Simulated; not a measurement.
# LuP (CsCl type): testing the settings of optics runs

Aim: run 4 optics inputs for LuP (CsCl type) as typed, and read from each log whether it ends well.

Computed with an electronic-structure code (plane waves, PAW; the settings change from run to run, as each input shows, unless a step's input says otherwise).

### Step 1. Starting point

Symmetry: Pm-3m, No. 221, cubic system. The conventional cell has a = 3.393 Å, b = 3.393 Å, c = 3.393 Å, α = 90.00°, β = 90.00°, γ = 90.00°. Around Lu (site symmetry m-3m) lie 8 P at 2.94 Å. Around P (site symmetry m-3m) lie 8 Lu at 2.94 Å.

As a file:

```
Lu P
1.0
     3.39280    0.00000    0.00000
     0.00000    3.39280    0.00000
     0.00000    0.00000    3.39280
Lu P
1 1
Cartesian
  0.0000 0.0000 0.0000
  1.6964 1.6964 1.6964
```

The cell was relaxed beforehand with r2SCAN; those runs aren't shown. No run includes spin-orbit coupling, which matters for Lu.

For scale, an earlier run with the standard settings (PBE, 6×6×6, gaussian width 0.1 eV, scissors 0 eV) gave tallest peak of ε₂: 181.1 at 0.10 eV.

### Step 2. Input 1

File input.yaml:

```yaml
crystal:
  lattice:
    - [3.3927954296, 0.0, 0.0]
    - [0.0, 3.3927954296, 0.0]
    - [0.0, 0.0, 3.3927954296]
  atoms:
    - { symbol: Lu, position: [0.0, 0.0, 0.0] }
    - { symbol: P, position: [0.5, 0.5, 0.5] }
kpoints:
  mp_grid: { grid: [1, 1, 1] }
hamiltonian:
  xc: pbesol
scf:
  occupations: { method: fermi_dirac, width: 0.02 }
output:
  optics:
    e_range: [0.5, 30]
    de: 0.1
    sigma: 0.15
    scissors: 0
    scheme: fermi_dirac
    drude_damping: 0.2
    bands: scf
```

Launch:

```console
$ dft run input.yaml --threads 4 --pin off --max-ram 3686MiB --backend cpu --events-out ev --progress --plain --runs-dir out
```

What it wrote:

```text
Warning: RAYON_NUM_THREADS=4 ignored (pool sized by the plan → 4); use --threads N
Engine: dft, aarch64-unknown-linux-gnu
Pseudopotentials: kind: paw
Pseudopotential: Lu, paw, valence charge 25, recommended cutoff 420 eV (normal), Lu.paw
Pseudopotential: P, paw, valence charge 5, recommended cutoff 420 eV (normal), P.paw
Functional definition: PBEsol
  exchange = pbesol_x
  correlation = pbesol_c
Crystal: 2 atoms, lattice volume = 39.055 Å³
Basis set: ecut = 420 eV, 751 PW (Γ)
Bands: 19, of which v1, the nominal top of the filled ones, is band 15 counted from 1 (14 counted from 0)
Symmetry: 48 space group operations
Space group: Pm-3m (ITA 221), of the structure as read, at distance tolerance 3.4e-5 Å
k-points: 1
Non-local potential: Lu, projectors of the file, l = 0: 3, l = 1: 2, l = 2: 2, l = 3: 3
Non-local potential: P, projectors of the file, l = 0: 2, l = 1: 2, l = 2: 2
PAW form: soft (Blöchl's): semilocal exchange-correlation on the pseudo side does not see the compensation charge
PAW frozen core: Lu, regenerated for the run's functional, and the local potential with it (the file was generated under x = pbe(κ = 0.804, μ = 0.2195149727645171), c = pbe(β = 0.06672455060314922))
PAW frozen core: P, regenerated for the run's functional, and the local potential with it (the file was generated under x = pbe(κ = 0.804, μ = 0.2195149727645171), c = pbe(β = 0.06672455060314922))
PAW one-centre angular grid: Lu, 590 points (default); XC on 64 Gauss nodes
PAW one-centre angular grid: P, 110 points (default); XC on 64 Gauss nodes
Initial density: superposition of atomic densities (neutral atoms: chi_scale 0, normalization atom), corrected by the library's trained network
Initial wavefunctions: pseudopotential atomic-orbital guess
Functional: x = pbesol(κ = 0.804, μ = 0.12345679012345678), c = pbesol(β = 0.046)
SCF iter   1: F=—  HF=-15344.002438 eV  |F-HF|=—  |Δ(HF+E_count)|=         —  Δρ=1.14e-1  dr2=9.15e0  ethr=1.77e-3  ⟨swp⟩=6.0  Hψ=101  notcnv=0
preconditioner: auto → none  [insulator: Δε(μ)=1.108 eV  Ē_g=11.713 eV  σ=0.020 eV  W_gap=0.67  n_scr=6 (ndim 8)  ℏωp=31.4 eV  f_vac=0.000  D(μ)=66.67/eV (n_scr^D=3694)  ε∞_Penn≈8.2]
SCF iter   2: F=—  HF=-15347.833481 eV  |F-HF|=—  |Δ(HF+E_count)|=    3.83e0  Δρ=1.70e-1  dr2=2.42e1  ethr=1.77e-3  ⟨swp⟩=5.0  Hψ=65  notcnv=0  recentre
SCF iter   3: F=—  HF=-15342.143357 eV  |F-HF|=—  |Δ(HF+E_count)|=    5.69e0  Δρ=7.46e-2  dr2=3.50e0  ethr=1.77e-3  ⟨swp⟩=6.0  Hψ=55  notcnv=0  defer=1
SCF iter   4: F=—  HF=-15343.506560 eV  |F-HF|=—  |Δ(HF+E_count)|=    1.36e0  Δρ=1.34e-1  dr2=1.41e1  ethr=1.77e-3  ⟨swp⟩=3.0  Hψ=43  notcnv=0  recentre
SCF iter   5: F=—  HF=-15342.034964 eV  |F-HF|=—  |Δ(HF+E_count)|=    1.47e0  Δρ=6.31e-2  dr2=3.07e0  ethr=1.77e-3  ⟨swp⟩=4.0  Hψ=45  notcnv=0
SCF iter   6: F=—  HF=-15342.188372 eV  |F-HF|=—  |Δ(HF+E_count)|=   1.53e-1  Δρ=6.85e-2  dr2=3.65e0  ethr=1.77e-3  ⟨swp⟩=1.0  Hψ=19  notcnv=0
SCF iter   7: F=—  HF=-15342.011407 eV  |F-HF|=—  |Δ(HF+E_count)|=   1.77e-1  Δρ=4.77e-2  dr2=1.78e0  ethr=1.77e-3  ⟨swp⟩=1.0  Hψ=27  notcnv=0
SCF iter   8: F=—  HF=-15341.991313 eV  |F-HF|=—  |Δ(HF+E_count)|=   2.01e-2  Δρ=1.85e-3  dr2=1.11e-3  ethr=1.77e-3  ⟨swp⟩=1.0  Hψ=19  notcnv=0
SCF iter   9: F=—  HF=-15341.991782 eV  |F-HF|=—  |Δ(HF+E_count)|=   4.69e-4  Δρ=7.05e-3  dr2=3.52e-2  ethr=3.70e-6  ⟨swp⟩=2.0  Hψ=36  notcnv=0
SCF iter  10: F=—  HF=-15341.993397 eV  |F-HF|=—  |Δ(HF+E_count)|=   1.62e-3  Δρ=1.51e-2  dr2=1.70e-1  ethr=3.70e-6  ⟨swp⟩=1.0  Hψ=19  notcnv=0  recentre
SCF iter  11: F=—  HF=-15341.993835 eV  |F-HF|=—  |Δ(HF+E_count)|=   4.38e-4  Δρ=1.65e-2  dr2=2.06e-1  ethr=3.70e-6  ⟨swp⟩=1.0  Hψ=19  notcnv=0
SCF iter  12: F=—  HF=-15341.992291 eV  |F-HF|=—  |Δ(HF+E_count)|=   1.54e-3  Δρ=1.03e-2  dr2=8.24e-2  ethr=3.70e-6  ⟨swp⟩=2.0  Hψ=24  notcnv=0
SCF iter  13: F=—  HF=-15341.991460 eV  |F-HF|=—  |Δ(HF+E_count)|=   8.31e-4  Δρ=3.01e-3  dr2=7.06e-3  ethr=3.70e-6  ⟨swp⟩=1.0  Hψ=19  notcnv=0
SCF iter  14: F=—  HF=-15341.991393 eV  |F-HF|=—  |Δ(HF+E_count)|=   6.73e-5  Δρ=9.57e-4  dr2=7.01e-4  ethr=3.70e-6  ⟨swp⟩=1.0  Hψ=19  notcnv=0
SCF iter  15: F=—  HF=-15341.991386 eV  |F-HF|=—  |Δ(HF+E_count)|=   7.13e-6  Δρ=5.45e-4  dr2=2.22e-4  ethr=2.34e-6  ⟨swp⟩=2.0  Hψ=23  notcnv=0
SCF iter  16: F=—  HF=-15341.991377 eV  |F-HF|=—  |Δ(HF+E_count)|=   8.89e-6  Δρ=1.53e-4  dr2=1.62e-5  ethr=7.40e-7  ⟨swp⟩=2.0  Hψ=23  notcnv=0
SCF iter  17: F=—  HF=-15341.991363 eV  |F-HF|=—  |Δ(HF+E_count)|=   1.39e-5  Δρ=3.25e-5  dr2=3.67e-7  ethr=5.42e-8  ⟨swp⟩=2.0  Hψ=22  notcnv=0
SCF iter  18: F=—  HF=-15341.991362 eV  |F-HF|=—  |Δ(HF+E_count)|=   1.19e-6  Δρ=2.21e-5  dr2=2.08e-7  ethr=1.22e-9  ⟨swp⟩=2.0  Hψ=36  notcnv=0
SCF iter  19: F=—  HF=-15341.991361 eV  |F-HF|=—  |Δ(HF+E_count)|=   2.40e-7  Δρ=1.37e-5  dr2=9.20e-8  ethr=6.95e-10  ⟨swp⟩=3.0  Hψ=43  notcnv=0
SCF iter  20: F=—  HF=-15341.991361 eV  |F-HF|=—  |Δ(HF+E_count)|=   3.38e-8  Δρ=9.93e-6  dr2=3.66e-8  ethr=3.07e-10  ⟨swp⟩=1.0  Hψ=19  notcnv=0
SCF iter  21: F=—  HF=-15341.991361 eV  |F-HF|=—  |Δ(HF+E_count)|=   1.08e-7  Δρ=9.92e-6  dr2=6.84e-8  ethr=1.22e-10  ⟨swp⟩=2.0  Hψ=36  notcnv=0
SCF iter  22: F=—  HF=-15341.991361 eV  |F-HF|=—  |Δ(HF+E_count)|=   2.37e-8  Δρ=2.90e-6  dr2=2.39e-9  ethr=1.22e-10  ⟨swp⟩=2.0  Hψ=26  notcnv=0
SCF iter  23: F=—  HF=-15341.991361 eV  |F-HF|=—  |Δ(HF+E_count)|=   2.23e-8  Δρ=1.96e-5  dr2=2.98e-7  ethr=7.96e-12  ⟨swp⟩=3.0  Hψ=45  notcnv=0
SCF iter  24: F=—  HF=-15341.991361 eV  |F-HF|=—  |Δ(HF+E_count)|=   7.35e-9  Δρ=1.43e-5  dr2=1.59e-7  ethr=7.96e-12  ⟨swp⟩=3.0  Hψ=40  notcnv=0
SCF iter  25: F=—  HF=-15341.991361 eV  |F-HF|=—  |Δ(HF+E_count)|=   1.74e-9  Δρ=4.57e-6  dr2=1.64e-8  ethr=7.96e-12  ⟨swp⟩=2.0  Hψ=23  notcnv=0
SCF iter  26: F=—  HF=-15341.991361 eV  |F-HF|=—  |Δ(HF+E_count)|=  1.84e-10  Δρ=1.27e-7  dr2=1.04e-11  ethr=7.96e-12  ⟨swp⟩=1.0  Hψ=19  notcnv=0
SCF iter  27: F=-15341.991361 eV  HF=-15341.991361 eV  |F-HF|=1.82e-12  |Δ(HF+E_count)|=  1.82e-12  Δρ=5.66e-8  dr2=2.19e-12  ethr=1.00e-12  ⟨swp⟩=4.0  Hψ=58  notcnv=0
SCF 1 converged in 27 iterations: F = -15341.991361 eV  dr2 = 2.19e-12
Optics k sum: 0 of 1 k-points
[...]
SCF converged after 27 iterations
Free energy (F): -15341.991361 eV
Harris-Foulkes:  -15341.991361 eV  (|F-HF|=1.82e-12)
Internal energy: -15341.857495 eV  (E = F + TS)
E sigma→0 (E₀):  -15341.924428 eV
Entropy (-TS):   -0.133867 eV (-66.933 meV/atom)
Fermi energy:    13.790256 eV
--- Per-component energies (eV) ---
  E_band       = 77.969119
  E_kinetic    = 509.145563
  E_local      = -7005.763938  (includes V_loc(G=0)·N_el)
  E_nonlocal   = 608.180847
  E_hartree    = 2971.403825
  E_xc         = -280.307325
  E_vxc        = -321.903266  (∫ρ·V_xc dr)
  E_paw        = -7806.655983  (= ΣΔE_a)
  E_vpaw       = 345.502285  (= ΣTr[D̂ρ^β])
  E_aug_tail   = 0.000031  (compensation charges beyond the density's cutoff)
  E_ewald      = -4339.098777
  E_core_change = 1.238264  (= ΣΔE_core)
  E_smearing   = -0.133867  (= −TS)
  E_closure    = -0.000000  (closes the sum)
  Σ components = -15341.991361   (vs F -15341.991361, Δ=0.00e0)
--- Band table (eV) ---
  k-point 0: bands = ["-40.8518", "-11.4595", "-11.4595", "-11.4595", "1.7040", "10.1572", "10.1648", "10.1648", "10.1648", "10.1713", "10.1713", "10.1713", "13.7778", "13.7778", "13.7850", "13.7850", "13.7850", "17.5648", "19.5347"]
```

It took 2.3 s on 4 threads of Arm Neoverse V1, shared host; peak memory 0.45 GiB.

optics.tsv begins:

```
# eps2_relative_error = 0.2675
# drude_weight_relative_error = 1.0013
# drude_damping_ev = 2e-1
# drude_plasma_energy_squared_ev2(xx yy zz xy xz yz) = 12.128949 12.128949 12.128949 -0.000000 0.000000 0.000000
# drude_plasma_energy_ev(xx yy zz) = 3.482664 3.482664 3.482664
# f_sum_n_eff(xx yy zz) = 8.919515 8.919515 8.919515 of n_electrons = 30.000000
# n_bands = 19
# valid_up_to_ev = 2.728450
```

The dielectric function from optics.tsv (isotropic), cut at 2.7 eV, above which the bands summed leave lines out:

```csv
E (eV),ε₂ xx,ε₁ xx
0.50,35.90,-31.05
0.60,25.28,-21.51
0.70,18.91,-14.53
0.80,15.07,-9.42
0.90,12.69,-5.70
1.00,11.17,-2.96
1.10,10.19,-0.94
1.20,9.56,0.55
1.30,9.15,1.62
1.40,8.87,2.35
1.50,8.64,2.83
1.60,8.40,3.10
1.70,8.13,3.23
1.80,7.78,3.27
1.90,7.35,3.28
2.00,6.82,3.30
2.10,6.21,3.42
2.20,5.57,3.68
2.30,4.97,4.10
2.40,4.48,4.66
2.50,4.13,5.32
2.60,3.93,6.01
2.70,3.87,6.73
```

What is wrong: No error, yet the numbers are spoiled by the input. The mesh is a single k point. To mend it, use a mesh like that of the sound run.

### Step 3. Input 2

Edit input.yaml of step 2 so:

```diff
@@ -9,5 +9,5 @@
 kpoints:
-  mp_grid: { grid: [1, 1, 1] }
+  mp_grid: { grid: [4, 4, 4] }
 hamiltonian:
-  xc: pbesol
+  xc: pbe
 scf:
@@ -16,8 +16,8 @@
   optics:
-    e_range: [0.5, 30]
-    de: 0.1
+    e_range: [0.5, 10]
+    de: 0.05
     sigma: 0.15
     scissors: 0
-    scheme: fermi_dirac
+    scheme: gaussian
     drude_damping: 0.2
-    bands: scf
+    bands: { spectra_wanted_up_to: 10 }
```

Launch:

```console
$ dft run input.yaml --threads 4 --pin off --max-ram 3686MiB --backend cpu --events-out ev --progress --plain --runs-dir out
```

What it wrote:

```text
Warning: RAYON_NUM_THREADS=4 ignored (pool sized by the plan → 4); use --threads N
[... 4 set-up lines as earlier in the session ...]
Functional definition: PBE
  parameter kappa = 0.804
  parameter beta = 0.06672455060314922
  exchange = pbe_x(kappa = kappa, mu = beta*pi^2/3)
  correlation = pbe_c(beta = beta)
Crystal: 2 atoms, lattice volume = 39.055 Å³
Basis set: ecut = 420 eV, 751 PW (Γ)
Bands: 19, of which v1, the nominal top of the filled ones, is band 15 counted from 1 (14 counted from 0)
[... 2 set-up lines as earlier in the session ...]
k-points: 10 of 64
[... 7 set-up lines as earlier in the session ...]
Functional: x = pbe(κ = 0.804, μ = 0.2195149727645171), c = pbe(β = 0.06672455060314922)
SCF iter   1: F=—  HF=-15489.989441 eV  |F-HF|=—  |Δ(HF+E_count)|=         —  Δρ=4.17e-3  dr2=1.01e-2  ethr=1.77e-3  ⟨swp⟩=6.1  Hψ=1123  notcnv=0
preconditioner: auto → none  [insulator: Δε(μ)=0.404 eV  Ē_g=12.811 eV  σ=0.020 eV  W_gap=0.73  n_scr=6 (ndim 8)  ℏωp=31.4 eV  f_vac=0.000  D(μ)=6.24/eV (n_scr^D=92)  ε∞_Penn≈7.0]
SCF iter   2: F=—  HF=-15489.987372 eV  |F-HF|=—  |Δ(HF+E_count)|=   2.07e-3  Δρ=1.94e-3  dr2=2.74e-3  ethr=3.35e-5  ⟨swp⟩=2.9  Hψ=495  notcnv=0
SCF iter   3: F=—  HF=-15489.987408 eV  |F-HF|=—  |Δ(HF+E_count)|=   3.55e-5  Δρ=1.22e-3  dr2=3.77e-4  ethr=9.14e-6  ⟨swp⟩=3.5  Hψ=472  notcnv=0
SCF iter   4: F=—  HF=-15489.986940 eV  |F-HF|=—  |Δ(HF+E_count)|=   4.67e-4  Δρ=3.16e-4  dr2=4.25e-5  ethr=1.26e-6  ⟨swp⟩=3.2  Hψ=454  notcnv=0
SCF iter   5: F=—  HF=-15489.986940 eV  |F-HF|=—  |Δ(HF+E_count)|=   1.25e-7  Δρ=1.17e-4  dr2=3.13e-6  ethr=1.42e-7  ⟨swp⟩=2.2  Hψ=330  notcnv=0
SCF iter   6: F=—  HF=-15489.986943 eV  |F-HF|=—  |Δ(HF+E_count)|=   2.37e-6  Δρ=5.67e-5  dr2=7.71e-7  ethr=1.04e-8  ⟨swp⟩=2.5  Hψ=338  notcnv=0
SCF iter   7: F=—  HF=-15489.986942 eV  |F-HF|=—  |Δ(HF+E_count)|=   5.14e-7  Δρ=8.61e-6  dr2=1.62e-8  ethr=2.57e-9  ⟨swp⟩=2.7  Hψ=411  notcnv=0
SCF iter   8: F=—  HF=-15489.986942 eV  |F-HF|=—  |Δ(HF+E_count)|=   5.48e-9  Δρ=2.99e-6  dr2=8.40e-10  ethr=5.40e-11  ⟨swp⟩=2.5  Hψ=345  notcnv=0
SCF iter   9: F=—  HF=-15489.986942 eV  |F-HF|=—  |Δ(HF+E_count)|=  4.91e-11  Δρ=2.13e-7  dr2=5.05e-12  ethr=1.00e-12  ⟨swp⟩=4.2  Hψ=926  notcnv=0
SCF iter  10: F=-15489.986942 eV  HF=-15489.986942 eV  |F-HF|=1.82e-12  |Δ(HF+E_count)|=  5.46e-12  Δρ=1.97e-8  dr2=7.30e-14  ethr=1.00e-12  ⟨swp⟩=3.8  Hψ=536  notcnv=0
SCF 1 converged in 10 iterations: F = -15489.986942 eV  dr2 = 7.30e-14
NSCF: frozen V_eff on 10 k-points
Optics k sum: 0 of 10 k-points
[...]
output.optics: what the bands over the 29 summed would add to eps1, eps2 and the energy-loss function is held between a lower and an upper bound (6 Lanczos steps). eps1, eps2 and their loss function (loss_summed_bands) are given on every row as the summed bands alone make them. Along an axis, on a row where the two bounds hold the loss function to about 1 % of the greater of itself and 0.5 % of |1/eps|, its cell (loss_completed) is given, with the completed eps1 and eps2 that it is formed of (a cell that is left empty reads nan in the table and null in the record). The two bounds hold it so along every axis on all 191 rows up to 10.000 eV. The run works to bound the rows up to 10.000 eV and no higher ones: a peak of the loss function over that energy may be left empty with no warning. To have the run work for it, set output.optics.bands.spectra_wanted_up_to to a higher energy. perfect_screening_sum, loss_f_sum_n_eff and, beside carriers, perfect_screening_limit are those of loss_summed_bands: over the bounded function the two sums would run over rows that are not all bounded, and lack what the bands left out lay past the top of the energy grid. Bounded is said of the bands left out alone, which are those that the basis at basis.ecutwfc holds: it says nothing of that cutoff, of the k-point mesh, of what the sum inside its cells errs by (eps2_relative_error), of the factors of all_electron_strengths, nor of how far the SCF is converged. The bands left out are taken at the k-points, and what their mean over the points' cells stands off that by is in neither bound: the run's estimate of it, which the test of a row counts in, is 0.09 % of |eps| at the most among the values given; where the mean stood off by over 0.5 % the points' spread read 0.1 to 3 times that
SCF converged after 10 iterations
Free energy (F): -15489.986942 eV
Harris-Foulkes:  -15489.986942 eV  (|F-HF|=1.82e-12)
Internal energy: -15489.978833 eV  (E = F + TS)
E sigma→0 (E₀):  -15489.982888 eV
Entropy (-TS):   -0.008109 eV (-4.054 meV/atom)
Fermi energy:    14.199169 eV
--- Per-component energies (eV) ---
  E_band       = 51.375117
  E_kinetic    = 491.132805
  E_local      = -6980.114382  (includes V_loc(G=0)·N_el)
  E_nonlocal   = 609.290235
  E_hartree    = 2953.142543
  E_xc         = -281.448252
  E_vxc        = -321.453178  (∫ρ·V_xc dr)
  E_paw        = -7942.883039  (= ΣΔE_a)
  E_vpaw       = 346.234529  (= ΣTr[D̂ρ^β])
  E_aug_tail   = 0.000033  (compensation charges beyond the density's cutoff)
  E_ewald      = -4339.098777
  E_smearing   = -0.008109  (= −TS)
  E_closure    = -0.000000  (closes the sum)
  Σ components = -15489.986942   (vs F -15489.986942, Δ=0.00e0)
--- Band table (eV; the first three rows and the last of 10) ---
  k-point 0: bands = ["-41.8695", "-12.4377", "-12.4377", "-12.4377", "2.4673", "9.3411", "9.3411", "9.3411", "9.3576", "9.3576", "9.3576", "9.3984", "13.6075", "13.6075", "14.6021", "14.6021", "14.6021", "17.9102", "19.0965"]
  k-point 1: bands = ["-41.8630", "-12.6166", "-12.4212", "-12.4212", "3.2368", "9.2859", "9.3383", "9.3552", "9.3552", "9.3770", "9.3770", "9.3902", "10.6154", "13.9929", "13.9929", "14.1537", "16.4999", "19.4233", "19.9320"]
  k-point 2: bands = ["-41.8565", "-12.7888", "-12.4047", "-12.4047", "4.4142", "8.2103", "9.3207", "9.3402", "9.3617", "9.3617", "9.3822", "9.4085", "9.4085", "13.4676", "13.4676", "14.9229", "19.8087", "19.9134", "20.3709"]
  k-point 9: bands = ["-41.8313", "-12.6819", "-12.6819", "-12.6819", "6.1951", "9.3522", "9.3522", "9.3522", "9.4004", "9.4004", "9.4004", "9.5261", "9.8796", "9.8796", "9.8796", "18.1557", "18.1557", "18.1557", "21.5585"]
```

It took 4 s on 4 threads of Arm Neoverse V1, shared host; peak memory 0.55 GiB.

From the head of optics.tsv:

```
# eps2_relative_error = 0.0089
# drude_weight_relative_error = 0.1772
# drude_damping_ev = 2e-1
# drude_plasma_energy_squared_ev2(xx yy zz xy xz yz) = 20.182865 20.182865 20.182865 0.000000 0.000000 0.000000
# drude_plasma_energy_ev(xx yy zz) = 4.492534 4.492534 4.492534
# f_sum_n_eff(xx yy zz) = 14.915222 14.915222 14.915222 of n_electrons = 30.000000
# n_bands = 29
# n_bands_set_by = photon_energy
# valid_up_to_ev = 13.935221
```

The dielectric function from optics.tsv (isotropic), one row in 12 (narrow peaks fall between the rows):

```
E (eV)   ε₂ xx   ε₁ xx
  0.50  111.86  -73.41
  1.10   24.77  -23.74
  1.70    7.32   -5.60
  2.30    4.90    4.13
  2.90   11.39   11.09
  3.50   14.15    6.48
  4.10   16.45    2.30
  4.70   13.55   -2.59
  5.30    9.02   -2.66
  5.90    9.35   -3.09
  6.50    8.09   -2.83
  7.10    5.14   -4.11
  7.70    4.06   -2.79
  8.30    3.90   -3.17
  8.90    3.06   -2.40
  9.50    2.65   -2.19
```

[end of part 1 of 2]
